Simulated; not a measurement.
# F2H2NSi: vertical spin-state energies, by script

Which spin state of F2H2NSi lies lowest at this geometry? Aim: vertical spin-state energies, for F2H2NSi, run from a script.

All numbers are computed with an electronic-structure code through its Python package. Level of theory: MP2/STO-3G.

### Step 1. Starting point

Bond lengths: N1–Si2 1.706 Å, Si2–F3 1.574 Å, Si2–F4 1.537 Å, N1–H5 1.078 Å, Si2–H6 1.492 Å. Angles: N1–Si2–F3 107.2°, N1–Si2–F4 110.1°, N1–Si2–H6 109.9°, F3–Si2–F4 107.5°, F3–Si2–H6 110.9°, F4–Si2–H6 111.1°, Si2–N1–H5 106.8°.

No structure file is read: the coordinates are typed or built in the script.

### Step 2. The code

The input, spin.py:

```python
"""Gap between spin states of F2H2NSi at one geometry."""

from dataclasses import dataclass

import dft as az


@dataclass(frozen=True)
class Options:
    basis_set: str = "STO-3G"
    method: str = "mp2"


cfg = Options()

geometry_ang = [
    ("N", (0.0051, 0.8467, -1.0427)),
    ("Si", (0.1945, -0.2676, 0.2345)),
    ("F", (1.601, -0.9506, 0.0533)),
    ("F", (-0.8718, -1.3704, 0.135)),
    ("H", (-0.998, 1.2359, -0.9701)),
    ("H", (0.1113, 0.4419, 1.5438)),
]
molecule = az.Crystal.molecule()
for symbol, xyz in geometry_ang:
    molecule = molecule.atom(symbol, xyz)

model = (
    molecule.calculation()
    .basis(gaussian=cfg.basis_set)
    .correlation(cfg.method, electrons="valence")
)
found = {}
for unpaired in [1, 3, 5]:
    data = model.spin("collinear", total=unpaired).run(threads=1).report
    s = unpaired / 2
    found[unpaired] = data["free_energy_ev"]
    print(f"2S+1 = {unpaired + 1}: E = {found[unpaired]:.5f} eV, <S^2> = {abs(data['mean_field']['state']['spin_squared']):.3f} (pure state {s * (s + 1):.2f})")
lowest = min(found, key=found.get)
for unpaired, e in found.items():
    print(f"multiplicity {unpaired + 1}: {96.485332 * (e - found[lowest]):.1f} kJ/mol above the lowest")
```

### Step 3. The calls as engine input

The package turns the script's settings into the engine's input (first run):

```yaml
crystal:
  periodic: [false, false, false]
  atoms:
    - { symbol: "N", position_ang: [0.0051, 0.8467, -1.0427] }
    - { symbol: Si, position_ang: [0.1945, -0.2676, 0.2345] }
    - { symbol: F, position_ang: [1.601, -0.9506, 0.0533] }
    - { symbol: F, position_ang: [-0.8718, -1.3704, 0.135] }
    - { symbol: H, position_ang: [-0.998, 1.2359, -0.9701] }
    - { symbol: H, position_ang: [0.1113, 0.4419, 1.5438] }
basis:
  gaussian:
    orbitals: STO-3G
magnetization:
  spin_polarized: true
  initial_magnetization: 1.0
correlation:
  method: mp2
  electrons: valence
```

### Step 4. Launch

Started as:

```bash
python spin.py
```

The program printed:

```text
2S+1 = 2: E = -14603.64545 eV, <S^2> = 0.758 (pure state 0.75)
2S+1 = 4: E = -14593.13034 eV, <S^2> = 3.757 (pure state 3.75)
2S+1 = 6: E = -14581.33666 eV, <S^2> = 8.760 (pure state 8.75)
multiplicity 2: 0.0 kJ/mol above the lowest
multiplicity 4: 1014.6 kJ/mol above the lowest
multiplicity 6: 2152.5 kJ/mol above the lowest
```

Wall time 1.8 s (1 thread of Arm Neoverse V1, shared host); peak memory 0.14 GiB.

### Step 5. What changed from run to run

The engine's inputs for the other runs:

Run 2, against run 1:

```diff
@@ -15 +15 @@
-  initial_magnetization: 1.0
+  initial_magnetization: 3.0
```

Run 3, against run 1:

```diff
@@ -15 +15 @@
-  initial_magnetization: 1.0
+  initial_magnetization: 5.0
```

### Step 6. What each run gave

One row for each of the 3 runs:

| run | 2S+1 | energy from run 1 (eV) | <S²> | iterations in all | CPU time (s) |
| --- | --- | --- | --- | --- | --- |
| 1 | 2 | 0.0000 | 0.76 | 13 | 0.16 |
| 2 | 4 | 10.5151 | 3.76 | 74 | 0.46 |
| 3 | 6 | 22.3088 | 8.76 | 110 | 0.74 |

### Step 7. Outcome

```
        quantity             value
   runs compared                 3
          lowest  run 1 (2S+1 = 2)
next above it by         10.515 eV
```

What this shows: In order: multiplicity 2 (+0.00 eV), multiplicity 4 (+10.52 eV) and multiplicity 6 (+22.31 eV), all at the one geometry. What to keep in mind:
- The geometry is a force-field or estimated start, not a minimum of this method, and the basis set is short of its limit. All parts are taken at fixed geometry, without zero-point energy.
- The species is open-shell (spin multiplicity 2).
